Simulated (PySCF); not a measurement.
# OsF₆−: ligand-field states, part 2 of 2

PySCF 2.14.0. Atoms count from 0. The steps go on from the part before.

### Step 6. Ligand-field states: state-averaged CASSCF (polar angle and twist at [52, 30]°) in water

The job: settings as JSON, then the geometry in Å.

```
{"job": {"kind": "lf", "basis": {"metal": "x2c-TZVPall", "ligand": "x2c-SVPall"}, "nevpt": true, "solvent": "water", "reuse": true}, "charge": -1, "metal": "Os", "open_shell": "d3"}
Os     0.000000     0.000000     0.000000
F      1.427175    -0.382410     1.154365
F     -0.382410     1.427175     1.154365
F     -1.044765    -1.044765     1.154365
F      1.427175     0.382410    -1.154365
F     -1.044765     1.044765    -1.154365
F     -0.382410    -1.427175    -1.154365
```

Level: state-averaged CASSCF of the metal d shell, SC-NEVPT2 on the averaged canonical orbitals, state-interaction spin-orbit coupling.

The log of the run:

```text
basis functions 165, electrons 131, active (3e, 5o)
start from the orbitals of the previous structure
stage 1: DIIS on the effective Fock matrix, level shift 0.30
cycle   1  E = -17846.6288658097  dE = -1.785e+04  max|g| = 1.208e+01
cycle   2  E = -17848.9331500608  dE = -2.304e+00  max|g| = 4.280e-01
cycle   3  E = -17849.0770566438  dE = -1.439e-01  max|g| = 1.029e-01
cycle   4  E = -17849.0894663260  dE = -1.241e-02  max|g| = 5.973e-02
cycle   5  E = -17849.0944118353  dE = -4.946e-03  max|g| = 1.852e-02
cycle   6  E = -17849.0949437906  dE = -5.320e-04  max|g| = 8.251e-03
cycle   7  E = -17849.0950438520  dE = -1.001e-04  max|g| = 4.116e-03
cycle   8  E = -17849.0950661853  dE = -2.233e-05  max|g| = 1.946e-03
cycle   9  E = -17849.0950697313  dE = -3.546e-06  max|g| = 8.495e-04
cycle  10  E = -17849.0950704047  dE = -6.733e-07  max|g| = 3.452e-04
cycle  11  E = -17849.0950705511  dE = -1.464e-07  max|g| = 1.567e-04
cycle  12  E = -17849.0950705775  dE = -2.640e-08  max|g| = 8.036e-05
cycle  13  E = -17849.0950705831  dE = -5.621e-09  max|g| = 4.169e-05
cycle  14  E = -17849.0950705847  dE = -1.608e-09  max|g| = 2.038e-05
cycle  15  E = -17849.0950705851  dE = -4.038e-10  max|g| = 9.680e-06
converged average energy = -17849.0950705851

 mult deg   label        CASSCF/cm-1   NEVPT2/cm-1
   4   1   4A2                 0.0           0.0
   2   2   2E              11472.0        9432.5
   2   2   2E              13480.0       11463.1
   2   1   2A2             15222.3       13110.1
   2   1   2A1             20161.3       17119.5
   2   2   2E              24586.0       21782.0
   4   1   4A1             33491.9       34640.7
   4   2   4E              34802.5       36024.2
   4   1   4A2             38923.6       38543.7
   4   2   4E              44098.7       43182.5
   2   2   2E              45372.9       44424.9
   2   1   2A1             45024.4       44755.5
   2   1   2A1             46669.9       45762.9
   2   2   2E              47384.9       45957.3
   2   1   2A2             48238.0       47423.3
   2   1   2A2             50692.0       48207.3
   2   2   2E              50331.2       49300.5
   2   2   2E              54122.8       51531.0
   2   2   2E              55591.8       52562.2
   2   1   2A1             58235.8       54572.4
   2   1   2A2             60053.7       55386.7
   2   1   2D              68572.5       62651.0
   2   1   2D              68575.1       62654.6
   4   1   4A2             71139.6       72002.1
   4   1   4F              71195.8       73778.9
   4   1   4F              71193.7       73780.0
   2   1   2A2             80131.9       80321.0
   2   2   2E              82239.9       81628.4
   2   1   2A1             82859.0       82018.8
   2   2   2E              82839.9       82446.1
   2   2   2E              86753.9       84645.9
   2   1   2A2             88029.7       85626.9
   2   1   2A1            101491.0       93702.3
   2   1   2D             101509.5       94638.3
   2   1   2D             101511.7       94642.5
   2   2   2E             120269.3      119134.0

spin-orbit levels / cm-1
      0.00  x2  4A2 0.90 2A1 0.05
    449.85  x2  4A2 0.91 2E 0.04
   8068.62  x2  2E 0.78 2E 0.10 4A2 0.06
  11102.87  x2  2E 0.79 2A1 0.08 2E 0.04
  12146.73  x2  2E 0.56 2A2 0.32 2A1 0.07
  12212.01  x2  2E 0.81 2E 0.12 2E 0.04
  13195.72  x2  2A2 0.45 2E 0.39 2E 0.09
  20866.47  x2  2A1 0.70 2A2 0.16 2E 0.06
  22070.88  x2  2E 0.88
  25429.98  x2  2E 0.87 2E 0.06
  34509.01  x2  4A1 0.67 4A2 0.25
  35383.03  x2  4A1 0.60 4E 0.28 4A2 0.06
  36356.36  x2  4E 0.81 4A2 0.05
  36782.74  x2  4E 0.67 4A1 0.24
  37137.65  x2  4E 0.80 4E 0.04 2E 0.04
  38571.21  x2  4E 0.78 4E 0.09 2E 0.06
  40273.73  x2  4A2 0.65 4E 0.09 2A1 0.07
  42184.81  x2  4A2 0.56 4A1 0.17 4E 0.09
  43257.11  x2  4E 0.52 2A1 0.22 2A2 0.10
  43526.78  x2  4E 0.41 2E 0.19 2E 0.17
  44517.43  x2  4E 0.47 2E 0.16 4A2 0.12
  44519.41  x2  2E 0.44 4E 0.31 4E 0.13
  46101.34  x2  4E 0.61 2E 0.12 2A1 0.08
  46526.09  x2  4E 0.34 2A1 0.26 2A1 0.22
  47080.30  x2  2E 0.31 4E 0.27 2E 0.21
  47713.82  x2  2A1 0.26 4E 0.19 2E 0.16
  48534.22  x2  2E 0.46 2E 0.37 2E 0.04
  48874.20  x2  2E 0.30 4E 0.26 2A1 0.18
  49891.40  x2  2A2 0.74 2A1 0.07 4E 0.04
  51389.22  x2  2A2 0.67 2A1 0.14 2E 0.07
```

Run time: 13 s. Hardware: 1 thread of Intel Xeon 6975P-C, shared host; peak memory 0.47 GiB.

Warnings kept with the result: strongly covalent, metal-shell active space is small for this complex.

In short:

| quantity | value |
| --- | --- |
| spin-orbit constant ζ | 3583 cm⁻¹ |

Powder susceptibility:

| T (K) | χT (cm³ K/mol) | μ(eff) |
| --- | --- | --- |
| 2 | 0.827 | 2.57 |
| 20 | 0.857 | 2.62 |
| 100 | 0.990 | 2.81 |
| 300 | 1.223 | 3.13 |

### Step 7. Ligand-field states: state-averaged CASSCF (polar angle and twist at [50, 15]°) in water

The job: settings as JSON, then the geometry in Å.

```
{"job": {"kind": "lf", "basis": {"metal": "x2c-TZVPall", "ligand": "x2c-SVPall"}, "nevpt": true, "solvent": "water", "reuse": true}, "charge": -1, "metal": "Os", "open_shell": "d3"}
Os     0.000000     0.000000     0.000000
F      1.424045    -0.187479     1.205227
F     -0.549661     1.326999     1.205227
F     -0.874384    -1.139520     1.205227
F      1.424045     0.187479    -1.205227
F     -0.874384     1.139520    -1.205227
F     -0.549661    -1.326999    -1.205227
```

Method: state-averaged CASSCF of the metal d shell, SC-NEVPT2 on the averaged canonical orbitals, state-interaction spin-orbit coupling.

The log of the run:

```text
basis functions 165, electrons 131, active (3e, 5o)
start from the orbitals of the previous structure
stage 1: DIIS on the effective Fock matrix, level shift 0.30
cycle   1  E = -17846.8745303011  dE = -1.785e+04  max|g| = 1.424e+01
cycle   2  E = -17848.9536178569  dE = -2.079e+00  max|g| = 3.160e-01
cycle   3  E = -17849.0779886956  dE = -1.244e-01  max|g| = 8.971e-02
cycle   4  E = -17849.0885913301  dE = -1.060e-02  max|g| = 5.069e-02
cycle   5  E = -17849.0923129935  dE = -3.722e-03  max|g| = 1.566e-02
cycle   6  E = -17849.0926762600  dE = -3.633e-04  max|g| = 7.416e-03
cycle   7  E = -17849.0927492993  dE = -7.304e-05  max|g| = 3.903e-03
cycle   8  E = -17849.0927645300  dE = -1.523e-05  max|g| = 1.908e-03
cycle   9  E = -17849.0927668954  dE = -2.365e-06  max|g| = 8.694e-04
cycle  10  E = -17849.0927673326  dE = -4.371e-07  max|g| = 3.709e-04
cycle  11  E = -17849.0927674208  dE = -8.826e-08  max|g| = 1.507e-04
cycle  12  E = -17849.0927674367  dE = -1.584e-08  max|g| = 5.926e-05
cycle  13  E = -17849.0927674399  dE = -3.274e-09  max|g| = 3.196e-05
cycle  14  E = -17849.0927674407  dE = -8.113e-10  max|g| = 1.615e-05
cycle  15  E = -17849.0927674409  dE = -1.783e-10  max|g| = 7.971e-06
converged average energy = -17849.0927674409

 mult deg   label        CASSCF/cm-1   NEVPT2/cm-1
   4   1   4A2                 0.0           0.0
   2   2   2E               7899.2        5610.9
   2   2   2E              12222.2       10506.0
   2   1   2A2             16216.0       13823.0
   2   1   2A1             17059.8       14628.9
   2   2   2E              28168.2       25443.5
   4   1   4A1             27086.2       28303.8
   4   1   4A2             28969.0       29753.4
   4   2   4E              28963.5       30159.0
   2   2   2E              37788.6       36673.7
   2   1   2A1             38635.3       38310.1
   2   2   2E              40416.7       38515.4
   4   2   4E              39925.3       39402.9
   2   1   2A2             40441.6       39764.8
   2   1   2A1             42016.0       40801.5
   2   1   2A2             43361.7       41659.3
   2   2   2E              45046.0       43584.5
   2   2   2E              47742.6       46386.7
   2   2   2E              51190.4       48765.4
   2   1   2A1             53638.8       50121.0
   2   1   2A2             54896.7       50867.7
   2   2   2E              61142.1       56391.6
   4   1   4A2             61653.6       61626.4
   4   2   4E              60660.2       63900.1
   2   1   2A2             69865.5       69452.8
   2   2   2E              72109.4       70387.0
   2   1   2A1             72288.5       71589.4
   2   2   2E              73512.3       73292.4
   2   2   2E              74597.9       73860.1
   2   1   2A2             77943.8       75755.2
   2   1   2A1             90582.6       82973.4
   2   2   2E              89958.1       83994.5
   2   2   2E             107516.9      105330.3

spin-orbit levels / cm-1
      0.00  x2  4A2 0.87 2A1 0.09
   1044.04  x2  4A2 0.80 2E 0.16
   4406.71  x2  2E 0.76 4A2 0.17
   9114.08  x2  2E 0.91
  11874.12  x2  2E 0.93
  11944.30  x2  2E 0.85 2A2 0.07 2A1 0.03
  13020.79  x2  2A2 0.56 2A1 0.22 2E 0.11
  20074.29  x2  2A1 0.58 2A2 0.31 4A2 0.05
  24717.19  x2  2E 0.87 4E 0.04
  26974.24  x2  4A1 0.51 4A2 0.38 2E 0.04
  29317.07  x2  4A1 0.56 4A2 0.27 4E 0.08
  29650.79  x2  2E 0.77 4E 0.12
  30666.29  x2  4E 0.75 4A1 0.05 2E 0.05
  31268.47  x2  4E 0.84 4A1 0.10
  31809.47  x2  4E 0.68 2E 0.12 2E 0.08
  32902.47  x2  4A2 0.58 4A1 0.20 4E 0.10
  33906.98  x2  4E 0.81 2E 0.08 4E 0.04
  36192.30  x2  4A2 0.52 4A1 0.37
  37059.73  x2  2E 0.77 4E 0.12
  37753.98  x2  2E 0.37 4E 0.28 2E 0.14
  38054.06  x2  2A1 0.46 2A2 0.26 4E 0.15
  38719.24  x2  2E 0.32 2E 0.31 4E 0.20
  41380.24  x2  4E 0.75 2A1 0.09 2A1 0.07
  41888.80  x2  2E 0.54 4E 0.28 2E 0.06
  42449.79  x2  4E 0.43 2E 0.19 2A1 0.12
  42734.01  x2  2E 0.33 4E 0.31 2E 0.18
  43083.60  x2  2A1 0.30 4E 0.27 2A2 0.12
  43811.84  x2  4E 0.71 2E 0.11 2A2 0.06
  44364.82  x2  2A1 0.43 2A2 0.27 2A2 0.13
  45065.13  x2  2A2 0.53 2A1 0.24 2A2 0.17
```

Run time: 13 s. Hardware: 1 thread of Intel Xeon 6975P-C, shared host; peak memory 0.44 GiB.

Warnings kept with the result: strongly covalent, metal-shell active space is small for this complex.

From this job:

| quantity | value |
| --- | --- |
| spin-orbit constant ζ | 3498 cm⁻¹ |

Powder susceptibility:

| T (K) | χT (cm³ K/mol) | μ(eff) |
| --- | --- | --- |
| 2 | 0.776 | 2.49 |
| 20 | 0.788 | 2.51 |
| 100 | 0.838 | 2.59 |
| 300 | 0.960 | 2.77 |

### Step 8. Ligand-field states: state-averaged CASSCF (polar angle and twist at [49.1, 0]°) in water

The job: settings as JSON, then the geometry in Å.

```
{"job": {"kind": "lf", "basis": {"metal": "x2c-TZVPall", "ligand": "x2c-SVPall"}, "nevpt": true, "solvent": "water", "reuse": true}, "charge": -1, "metal": "Os", "open_shell": "d3"}
Os     0.000000     0.000000     0.000000
F      1.417225     0.000000     1.227639
F     -0.708613     1.227353     1.227639
F     -0.708613    -1.227353     1.227639
F      1.417225     0.000000    -1.227639
F     -0.708613     1.227353    -1.227639
F     -0.708613    -1.227353    -1.227639
```

With the program's defaults for keys left out, this is: state-averaged CASSCF of the metal d shell, SC-NEVPT2 on the averaged canonical orbitals, state-interaction spin-orbit coupling.

The log of the run:

```text
basis functions 165, electrons 131, active (3e, 5o)
start from the orbitals of the previous structure
stage 1: DIIS on the effective Fock matrix, level shift 0.30
cycle   1  E = -17847.1729241640  dE = -1.785e+04  max|g| = 1.591e+01
cycle   2  E = -17848.9733751516  dE = -1.800e+00  max|g| = 3.232e-01
cycle   3  E = -17849.0785658698  dE = -1.052e-01  max|g| = 7.815e-02
cycle   4  E = -17849.0872820238  dE = -8.716e-03  max|g| = 4.742e-02
cycle   5  E = -17849.0904717915  dE = -3.190e-03  max|g| = 1.408e-02
cycle   6  E = -17849.0907860583  dE = -3.143e-04  max|g| = 7.284e-03
cycle   7  E = -17849.0908441222  dE = -5.806e-05  max|g| = 3.924e-03
cycle   8  E = -17849.0908568595  dE = -1.274e-05  max|g| = 1.934e-03
cycle   9  E = -17849.0908588474  dE = -1.988e-06  max|g| = 8.909e-04
cycle  10  E = -17849.0908592252  dE = -3.779e-07  max|g| = 3.852e-04
cycle  11  E = -17849.0908593000  dE = -7.473e-08  max|g| = 1.567e-04
cycle  12  E = -17849.0908593132  dE = -1.318e-08  max|g| = 6.059e-05
cycle  13  E = -17849.0908593159  dE = -2.714e-09  max|g| = 2.528e-05
cycle  14  E = -17849.0908593165  dE = -6.621e-10  max|g| = 1.314e-05
cycle  15  E = -17849.0908593167  dE = -1.382e-10  max|g| = 6.598e-06
converged average energy = -17849.0908593167

 mult deg   label        CASSCF/cm-1   NEVPT2/cm-1
   4   1   4A2'                0.0           0.0
   2   2   2E'              5950.5        3749.2
   2   2   2E'             11388.1        9942.8
   2   1   2A1'            15200.8       13236.8
   2   1   2A2'            17067.5       14274.8
   4   1   4A2''           23942.2       25542.7
   4   1   4A1''           24135.5       25545.6
   4   2   4E''            26167.0       27521.4
   2   2   2E'             30951.1       27589.6
   2   2   2E''            34255.9       33259.3
   2   2   2E''            36875.6       35010.5
   2   1   2A2''           35123.3       35413.0
   2   1   2A1''           35648.7       35492.4
   4   2   4E''            38011.5       37743.4
   2   1   2A1''           40043.7       38771.0
   2   1   2A2''           40610.6       39161.4
   2   2   2E''            41537.2       40306.8
   2   2   2E''            43769.8       44125.9
   2   2   2E''            50018.3       47074.1
   2   1   2A1''           51392.5       48096.0
   2   1   2A2''           52554.5       48960.2
   2   2   2E''            57899.9       53677.2
   4   1   4A2'            57736.8       57493.2
   4   2   4E'             55889.6       59662.4
   2   1   2A2'            65651.3       65083.3
   2   2   2E'             67418.3       65699.3
   2   1   2A1'            67548.8       67097.9
   2   2   2E'             68078.7       68782.8
   2   2   2E'             69710.6       69534.4
   2   1   2A2'            73454.4       71541.7
   2   1   2A1'            85906.6       78578.3
   2   2   2E'             85199.0       79581.0
   2   2   2E''           102457.6       99995.4

spin-orbit levels / cm-1
      0.00  x2  4A2' 0.84 2A1' 0.11 4E'' 0.03
   1989.90  x2  2E' 0.61 4A2' 0.32
   2262.21  x2  4A2' 0.65 2E' 0.31
   8012.49  x2  2E' 0.94 4E'' 0.03
  11742.80  x2  2E' 0.95
  11900.44  x2  2E' 0.96
  13030.66  x2  2A2' 0.54 2A1' 0.33 4A2' 0.08
  20223.08  x2  2A1' 0.52 2A2' 0.40 4A2' 0.05
  23703.38  x2  4A1'' 0.47 4A2'' 0.47 2E' 0.04
  25838.62  x2  4A1'' 0.34 4A2'' 0.34 2E' 0.24
  27141.17  x2  2E' 0.68 4A1'' 0.12 4A2'' 0.12
  28069.97  x2  4E'' 0.80 2E'' 0.08 2E'' 0.07
  29042.19  x2  4E'' 0.95
  29100.38  x2  4E'' 0.79 2E'' 0.10 2E'' 0.05
  29546.14  x2  4A2'' 0.47 4A1'' 0.47
  32343.28  x2  4E'' 0.93
  32674.12  x2  2E' 0.93
  33420.20  x2  2E'' 0.54 2E'' 0.19 4E'' 0.16
  33694.42  x2  4A1'' 0.48 4A2'' 0.48
  34318.27  x2  2E'' 0.33 2E'' 0.32 2E'' 0.13
  35229.96  x2  2A1'' 0.47 2A2'' 0.45
  35920.39  x2  2E'' 0.40 2E'' 0.30 4E'' 0.18
  39411.00  x2  4E'' 0.95
  39508.42  x2  2E'' 0.52 4E'' 0.17 2E'' 0.17
  40658.73  x2  4E'' 0.41 2E'' 0.27 2E'' 0.20
  40723.37  x2  4E'' 0.53 2E'' 0.29 2E'' 0.05
  40801.99  x2  2A2'' 0.25 2A1'' 0.24 2A2'' 0.21
  41953.63  x2  2A1'' 0.54 2A2'' 0.22 2A1'' 0.18
  42579.85  x2  4E'' 0.42 2A2'' 0.39 2A1'' 0.07
  42953.75  x2  4E'' 0.51 2A2'' 0.29 2A1'' 0.11
```

Wall time 16 s (1 thread of Intel Xeon 6975P-C, shared host); peak memory 0.47 GiB.

Warnings kept with the result: strongly covalent, metal-shell active space is small for this complex; spin Hamiltonian not valid, low-lying orbital states.

In short:

| quantity | value |
| --- | --- |
| spin-orbit constant ζ | 3466 cm⁻¹ |

Powder susceptibility:

| T (K) | χT (cm³ K/mol) | μ(eff) |
| --- | --- | --- |
| 2 | 0.743 | 2.44 |
| 20 | 0.749 | 2.45 |
| 100 | 0.777 | 2.49 |
| 300 | 0.845 | 2.60 |

### Step 9. The runs side by side

From the NEVPT2 states (cm⁻¹; the spread is that of the fitted one-electron ligand-field levels):

| step | setting | ground state | next state | orbital spread | Racah B | ζ | μ(eff), 300 K |
| --- | --- | --- | --- | --- | --- | --- | --- |
| 2 | as given | 4A2g | 2Eg at 12175 | 42432 | 597 | 3723 | 3.38 |
| 3 | polar angle and twist at [50, 60] | 4A2g | 2Eg at 11746 | 43612 | 598 | 3709 | 3.17 |
| 4 | polar angle and twist at [59, 60] | 4A2g | 2A2g at 11899 | 44145 | 600 | 3713 | 3.21 |
| 5 | polar angle and twist at [54.7356, 45] | 4A2 | 2E at 11775 | 41115 | 596 | 3679 | 3.37 |
| 6 | polar angle and twist at [52, 30] | 4A2 | 2E at 9432 | 37395 | 589 | 3583 | 3.13 |
| 7 | polar angle and twist at [50, 15] | 4A2 | 2E at 5611 | 34268 | 558 | 3498 | 2.77 |
| 8 | polar angle and twist at [49.1, 0] | 4A2' | 2E' at 3749 | 33090 | 519 | 3466 | 2.60 |

### Step 10. What came out

The summary covers parts 1 to 2.

| quantity | value |
| --- | --- |
| spin-orbit constant ζ (step 2, state-averaged CASSCF in water) | 3723 cm⁻¹ |
| ground multiplicity, μ(eff) at 300 K (step 2, 6 donors at 1.87 to 1.88 Å) | 4, 3.38 μB |
| ground multiplicity, μ(eff) at 300 K (step 3, 6 donors at 1.87 to 1.88 Å) | 4, 3.17 μB |
| ground multiplicity, μ(eff) at 300 K (step 4, 6 donors at 1.87 to 1.88 Å) | 4, 3.21 μB |
| ground multiplicity, μ(eff) at 300 K (step 5, 6 donors at 1.88 Å) | 4, 3.37 μB |
| ground multiplicity, μ(eff) at 300 K (step 6, 6 donors at 1.87 to 1.88 Å) | 4, 3.13 μB |
| ground multiplicity, μ(eff) at 300 K (step 7, 6 donors at 1.87 to 1.88 Å) | 4, 2.77 μB |
| ground multiplicity, μ(eff) at 300 K (step 8, 6 donors at 1.87 to 1.88 Å) | 4, 2.60 μB |

What this shows: In step 2, χT goes from 1.42 at 2 K to 1.43 cm³ K/mol at 300 K: nearly flat, so one level governs the whole range. The spread of the ligand-field levels runs from 33090 cm⁻¹ (polar angle and twist at [49.1, 0]) to 44145 cm⁻¹ (polar angle and twist at [59, 60]); μ(eff) at 300 K: 2.60 to 3.38 μB. The bonding is strongly covalent, and an active space of the metal's shell alone is small for it, so these values are rough.
